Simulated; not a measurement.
# NiTeS (2H monolayer (Janus) type, one sheet): optics inputs, tried as typed

Which of these optics inputs for NiTeS (2H monolayer (Janus) type, one sheet) end well? Each is run as it stands.

Method: plane waves, PAW; the settings change from run to run, as each input shows.

## 1. The structure to begin with

The structure is trigonal, space group P3m1 (No. 156). Conventional cell: a = 3.539 Å, b = 3.539 Å, c = 30.212 Å, α = 90.00°, β = 90.00°, γ = 120.00°. Ni (site symmetry 3m) has 3 S at 2.30 Å and 3 Te at 2.56 Å as nearest neighbours. S (site symmetry 3m) is surrounded by 3 Ni at 2.30 Å and 1 Te at 2.59 Å. Te (site symmetry 3m) has 3 Ni at 2.56 Å and 1 S at 2.59 Å as nearest neighbours.

Coordinates:

```cif
data_structure
_symmetry_space_group_name_H-M 'P 1'
_symmetry_Int_Tables_number 1
_cell_length_a 3.5392
_cell_length_b 3.5392
_cell_length_c 30.2119
_cell_angle_alpha 90.000
_cell_angle_beta 90.000
_cell_angle_gamma 120.000
_cell_volume 327.73
loop_
_atom_site_label
_atom_site_type_symbol
_atom_site_fract_x
_atom_site_fract_y
_atom_site_fract_z
_atom_site_occupancy
Ni1 Ni 0.33333 0.66667 0.30328 1
S1 S 0.66667 0.33333 0.33814 1
Te1 Te 0.66667 0.33333 0.25227 1
```

Cell and atoms come from an earlier r2SCAN relaxation. No spin polarisation is used; should the compound be magnetic, its bands and low-energy spectrum would differ. The cell holds one sheet and vacuum, and is periodic in the plane alone; ε, where given, is a mean over the whole height of the cell, so ε₂ and ε₁ − 1 scale inversely with that height and aren't the sheet's own values. No run includes spin-orbit coupling, which matters for Te.

For scale, an earlier run with the standard settings (PBE, 6×6×1, gaussian width 0.1 eV, scissors 0 eV) gave tallest peak of ε₂: 17.8 at 0.55 eV.

## 2. Run 1

The input, input.yaml:

```yaml
crystal:
  lattice:
    - [3.5391993455, 0.0, 0.0]
    - [-1.7695996728, 3.0650365422, 0.0]
    - [0.0, 0.0, 30.2118936808]
  atoms:
    - { symbol: Ni, position: [0.3333333333, 0.6666666667, 0.3032757782] }
    - { symbol: S, position: [0.6666666667, 0.3333333333, 0.3381429916] }
    - { symbol: Te, position: [0.6666666667, 0.3333333333, 0.2522690038] }
  periodic: [true, true, false]
kpoints:
  mp_grid: { grid: [6, 6, 1] }
hamiltonian:
  xc: pbesol
scf:
  occupations: { method: fermi_dirac, width: 0.02 }
output:
  optics:
    e_range: [2, 20]
    de: 0.05
    sigma: 0.03
    scissors: 0
    scheme: fermi_dirac
    drude_damping: 0.1
    bands: { spectra_wanted_up_to: 20 }
```

Started as:

```sh
> dft run input.yaml --threads 2 --pin off --max-ram 20275MiB --backend cpu --events-out ev --progress --plain --runs-dir out
```

The log of the run:

```text
Engine: dft, x86_64-unknown-linux-gnu
Pseudopotentials: kind: paw
Pseudopotential: Ni, paw, valence charge 18, recommended cutoff 420 eV (normal), Ni.paw
Pseudopotential: S, paw, valence charge 6, recommended cutoff 420 eV (normal), S.paw
Pseudopotential: Te, paw, valence charge 16, recommended cutoff 420 eV (normal), Te.paw
Functional definition: PBEsol
  exchange = pbesol_x
  correlation = pbesol_c
Crystal: 3 atoms, lattice volume = 327.732 Å³
Basis set: ecut = 420 eV, 6335 PW (Γ)
Bands: 24, of which v1, the nominal top of the filled ones, is band 20 counted from 1 (19 counted from 0)
Symmetry: 6 space group operations
Space group: P3m1 (ITA 156), of the structure as read, at distance tolerance 6.9e-5 Å
k-points: 7 of 36 (time reversal used)
Non-local potential: Ni, projectors of the file, l = 0: 3, l = 1: 2, l = 2: 3, l = 3: 1
Non-local potential: S, projectors of the file, l = 0: 2, l = 1: 2, l = 2: 2
Non-local potential: Te, projectors of the file, l = 0: 2, l = 1: 2, l = 2: 2, l = 3: 2
PAW form: soft (Blöchl's): semilocal exchange-correlation on the pseudo side does not see the compensation charge
PAW frozen core: Ni, regenerated for the run's functional, and the local potential with it (the file was generated under x = pbe(κ = 0.804, μ = 0.2195149727645171), c = pbe(β = 0.06672455060314922))
PAW frozen core: S, regenerated for the run's functional, and the local potential with it (the file was generated under x = pbe(κ = 0.804, μ = 0.2195149727645171), c = pbe(β = 0.06672455060314922))
PAW frozen core: Te, regenerated for the run's functional, and the local potential with it (the file was generated under x = pbe(κ = 0.804, μ = 0.2195149727645171), c = pbe(β = 0.06672455060314922))
PAW one-centre angular grid: Ni, 590 points (default); XC on 64 Gauss nodes
PAW one-centre angular grid: S, 110 points (default); XC on 64 Gauss nodes
PAW one-centre angular grid: Te, 590 points (default); XC on 64 Gauss nodes
Initial density: superposition of atomic densities (neutral atoms: chi_scale 0, normalization atom), corrected by the library's trained network
Initial wavefunctions: pseudopotential atomic-orbital guess
Functional: x = pbesol(κ = 0.804, μ = 0.12345679012345678), c = pbesol(β = 0.046)
SCF iter   1: F=—  HF=-13591.522729 eV  |F-HF|=—  |Δ(HF+E_count)|=         —  Δρ=6.53e-3  dr2=6.94e-1  ethr=1.77e-3  ⟨swp⟩=16.1  Hψ=1286  notcnv=0
preconditioner: auto → LDOS  [insulator: Δε(μ)=0.059 eV  Ē_g=7.468 eV  σ=0.020 eV  W_gap=0.61  n_scr=18 (ndim 8)  ℏωp=9.6 eV  f_vac=0.784  D(μ)=7.00/eV (n_scr^D=18)  ε∞_Penn≈2.7  β→1.0]
SCF iter   2: F=—  HF=-13591.484452 eV  |F-HF|=—  |Δ(HF+E_count)|=   3.83e-2  Δρ=4.21e-3  dr2=1.81e-1  ethr=1.74e-3  ⟨swp⟩=2.3  Hψ=254  notcnv=0
SCF iter   3: F=—  HF=-13591.480482 eV  |F-HF|=—  |Δ(HF+E_count)|=   3.97e-3  Δρ=2.88e-3  dr2=9.59e-2  ethr=4.54e-4  ⟨swp⟩=3.4  Hψ=261  notcnv=0
SCF iter   4: F=—  HF=-13591.473949 eV  |F-HF|=—  |Δ(HF+E_count)|=   6.53e-3  Δρ=2.00e-3  dr2=2.36e-2  ethr=2.40e-4  ⟨swp⟩=2.7  Hψ=243  notcnv=0
SCF iter   5: F=—  HF=-13591.471972 eV  |F-HF|=—  |Δ(HF+E_count)|=   1.98e-3  Δρ=9.45e-4  dr2=3.39e-3  ethr=5.91e-5  ⟨swp⟩=3.3  Hψ=273  notcnv=0
SCF iter   6: F=—  HF=-13591.472289 eV  |F-HF|=—  |Δ(HF+E_count)|=   3.16e-4  Δρ=1.06e-3  dr2=2.80e-3  ethr=8.49e-6  ⟨swp⟩=2.4  Hψ=263  notcnv=0
SCF iter   7: F=—  HF=-13591.472317 eV  |F-HF|=—  |Δ(HF+E_count)|=   2.85e-5  Δρ=4.56e-4  dr2=3.96e-4  ethr=7.01e-6  ⟨swp⟩=3.1  Hψ=320  notcnv=0
SCF iter   8: F=—  HF=-13591.472413 eV  |F-HF|=—  |Δ(HF+E_count)|=   9.61e-5  Δρ=8.19e-5  dr2=4.32e-5  ethr=9.89e-7  ⟨swp⟩=3.0  Hψ=357  notcnv=0
SCF iter   9: F=—  HF=-13591.472513 eV  |F-HF|=—  |Δ(HF+E_count)|=   9.93e-5  Δρ=8.21e-5  dr2=2.01e-5  ethr=1.08e-7  ⟨swp⟩=3.4  Hψ=391  notcnv=0
SCF iter  10: F=—  HF=-13591.472518 eV  |F-HF|=—  |Δ(HF+E_count)|=   5.62e-6  Δρ=1.15e-5  dr2=6.78e-7  ethr=5.03e-8  ⟨swp⟩=2.9  Hψ=315  notcnv=0
SCF iter  11: F=—  HF=-13591.472556 eV  |F-HF|=—  |Δ(HF+E_count)|=   3.78e-5  Δρ=6.03e-6  dr2=1.26e-7  ethr=1.69e-9  ⟨swp⟩=3.3  Hψ=370  notcnv=0
SCF iter  12: F=—  HF=-13591.472556 eV  |F-HF|=—  |Δ(HF+E_count)|=   2.06e-7  Δρ=9.87e-7  dr2=5.77e-9  ethr=3.16e-10  ⟨swp⟩=2.6  Hψ=287  notcnv=0
SCF iter  13: F=—  HF=-13591.472556 eV  |F-HF|=—  |Δ(HF+E_count)|=   4.83e-8  Δρ=2.93e-7  dr2=1.90e-10  ethr=1.44e-11  ⟨swp⟩=2.9  Hψ=316  notcnv=0
SCF iter  14: F=—  HF=-13591.472556 eV  |F-HF|=—  |Δ(HF+E_count)|=  2.76e-10  Δρ=7.76e-8  dr2=1.65e-11  ethr=1.00e-12  ⟨swp⟩=2.9  Hψ=286  notcnv=0
SCF iter  15: F=-13591.472556 eV  HF=-13591.472556 eV  |F-HF|=9.82e-11  |Δ(HF+E_count)|=  1.27e-10  Δρ=2.65e-8  dr2=4.49e-12  ethr=1.00e-12  ⟨swp⟩=5.4  Hψ=545  notcnv=0
SCF 1 converged in 15 iterations: F = -13591.472556 eV  dr2 = 4.49e-12
NSCF: frozen V_eff on 7 k-points
Optics k sum: 0 of 7 k-points
[...]
output.optics: what the bands over the 123 summed would add to eps1, eps2 and the energy-loss function is held between a lower and an upper bound (8 Lanczos steps). eps1, eps2 and their loss function (loss_summed_bands) are given on every row as the summed bands alone make them. Along an axis, on a row where the two bounds hold the loss function to about 1 % of the greater of itself and 0.5 % of |1/eps|, its cell (loss_completed) is given, with the completed eps1 and eps2 that it is formed of (a cell that is left empty reads nan in the table and null in the record). The two bounds hold it so along every axis on all 361 rows up to 20.000 eV. The run works to bound the rows up to 20.000 eV and no higher ones: a peak of the loss function over that energy may be left empty with no warning. To have the run work for it, set output.optics.bands.spectra_wanted_up_to to a higher energy. perfect_screening_sum, loss_f_sum_n_eff and, beside carriers, perfect_screening_limit are those of loss_summed_bands: over the bounded function the two sums would run over rows that are not all bounded, and lack what the bands left out lay past the top of the energy grid. Bounded is said of the bands left out alone, which are those that the basis at basis.ecutwfc holds: it says nothing of that cutoff, of the k-point mesh, of what the sum inside its cells errs by (eps2_relative_error), of the factors of all_electron_strengths, nor of how far the SCF is converged. The bands left out are taken at the k-points, and what their mean over the points' cells stands off that by is in neither bound: the run's estimate of it, which the test of a row counts in, is 0.08 % of |eps| at the most among the values given; where the mean stood off by over 0.5 % the points' spread read 0.1 to 3 times that
SCF converged after 15 iterations
Free energy (F): -13591.472556 eV
Harris-Foulkes:  -13591.472556 eV  (|F-HF|=9.82e-11)
Internal energy: -13591.465520 eV  (E = F + TS)
E sigma→0 (E₀):  -13591.469038 eV
Entropy (-TS):   -0.007036 eV (-2.345 meV/atom)
Fermi energy:    -4.201184 eV
--- Per-component energies (eV) ---
  E_band       = -1246.400083
  E_kinetic    = 571.194314
  E_local      = -90219.508736  (includes V_loc(G=0)·N_el)
  E_nonlocal   = 361.096365
  E_hartree    = 44627.448198
  E_xc         = -303.241526
  E_vxc        = -299.898556  (∫ρ·V_xc dr)
  E_paw        = -6766.866896  (= ΣΔE_a)
  E_vpaw       = -914.179822  (= ΣTr[D̂ρ^β])
  E_aug_tail   = 0.000290  (compensation charges beyond the density's cutoff)
  E_ewald      = 38137.778417
  E_core_change = 0.634053  (= ΣΔE_core)
  E_smearing   = -0.007036  (= −TS)
  E_closure    = -0.000000  (closes the sum)
  Σ components = -13591.472556   (vs F -13591.472556, Δ=0.00e0)
--- Band table (eV; the first three rows and the last of 7) ---
  k-point 0: bands = ["-107.5245", "-68.3973", "-67.9260", "-67.9260", "-42.1041", "-42.0804", "-42.0804", "-42.0424", "-42.0424", "-19.3999", "-16.7469", "-10.1963", "-8.3081", "-8.3081", "-7.0317", "-7.0317", "-6.4901", "-4.7090", "-3.7609", "-3.7609", "-2.7128", "-2.7128", "-1.1084", "-0.5156"]
  k-point 1: bands = ["-107.5245", "-68.3973", "-67.9266", "-67.9262", "-42.1017", "-42.0821", "-42.0808", "-42.0423", "-42.0376", "-19.1420", "-16.4942", "-9.9652", "-8.8607", "-8.2323", "-7.3172", "-7.1603", "-6.4705", "-4.8688", "-4.6084", "-4.2324", "-4.0585", "-2.9762", "-0.6176", "0.2911"]
  k-point 2: bands = ["-107.5244", "-68.3972", "-67.9279", "-67.9265", "-42.0973", "-42.0854", "-42.0815", "-42.0417", "-42.0281", "-18.5463", "-15.8465", "-10.3140", "-9.3491", "-8.3487", "-8.1097", "-7.3188", "-6.6700", "-5.8400", "-5.5680", "-5.1699", "-3.5736", "-3.1765", "-0.3493", "0.3692"]
  k-point 6: bands = ["-107.5244", "-68.3971", "-67.9280", "-67.9277", "-42.0929", "-42.0851", "-42.0849", "-42.0319", "-42.0315", "-18.0344", "-15.1454", "-10.2955", "-9.7262", "-9.0066", "-8.7821", "-8.0646", "-6.5255", "-6.4349", "-6.3570", "-5.3191", "-4.7024", "-2.6311", "0.0989", "0.3183"]
  the weakly bound empty levels are not read free of the cell's end (no_gap_told)
```

Wall time 74 s (2 threads of AMD EPYC 7R13 (Zen 3), shared host); peak memory 1.2 GiB.

optics.tsv begins:

```
# eps2_relative_error = 0.0044
# drude_weight_relative_error = 0.0219
# drude_damping_ev = 1e-1
# drude_plasma_energy_squared_ev2(xx yy zz xy xz yz) = 3.236784 3.236784 0.000000 -0.000000 0.000000 0.000000
# drude_plasma_energy_ev(xx yy zz) = 1.799107 1.799107 0.000000
# f_sum_n_eff(xx yy zz) = 22.217455 22.217455 22.405581 of n_electrons = 40.000000
# n_bands = 123
# n_bands_set_by = photon_energy
# valid_up_to_ev = 27.418525
```

The dielectric function from optics.tsv (yy equals xx), one row in 13 (narrow peaks fall between the rows):

```csv
E (eV),ε₂ xx,ε₂ zz,ε₁ xx,ε₁ zz
2.00,3.38,0.65,-0.83,2.45
2.65,1.33,0.70,-0.18,1.98
3.30,1.82,0.22,1.16,2.87
3.95,0.69,1.47,0.96,3.38
4.60,0.83,0.71,1.42,2.29
5.25,1.14,1.33,0.52,3.18
5.90,0.85,5.42,0.61,2.78
6.55,0.64,0.59,0.79,-0.82
7.20,0.60,0.46,1.22,0.56
7.85,1.07,1.48,1.05,1.17
8.50,1.27,1.35,0.86,0.48
9.15,0.76,0.70,0.53,0.44
9.80,0.68,0.54,0.66,0.49
10.45,0.63,0.53,0.51,0.26
11.10,0.54,0.39,0.46,0.42
11.75,0.38,0.37,0.53,0.57
12.40,0.39,0.38,0.64,0.60
13.05,0.30,0.22,0.58,0.63
13.70,0.23,0.20,0.59,0.67
14.35,0.20,0.23,0.62,0.66
15.00,0.17,0.18,0.69,0.65
15.65,0.14,0.13,0.69,0.70
16.30,0.11,0.12,0.71,0.71
16.95,0.11,0.10,0.73,0.74
17.60,0.08,0.10,0.76,0.75
18.25,0.08,0.08,0.78,0.77
18.90,0.06,0.07,0.80,0.79
19.55,0.06,0.06,0.82,0.80
```

Tallest peaks of ε₂ (mean of the periodic axes): 2.2 at 2.40 eV, 2.1 at 3.65 eV, 2.0 at 4.85 eV. At the low end of the range, 2.00 eV, ε₂ stands higher still (3.4). 

[end of part 1 of 2]
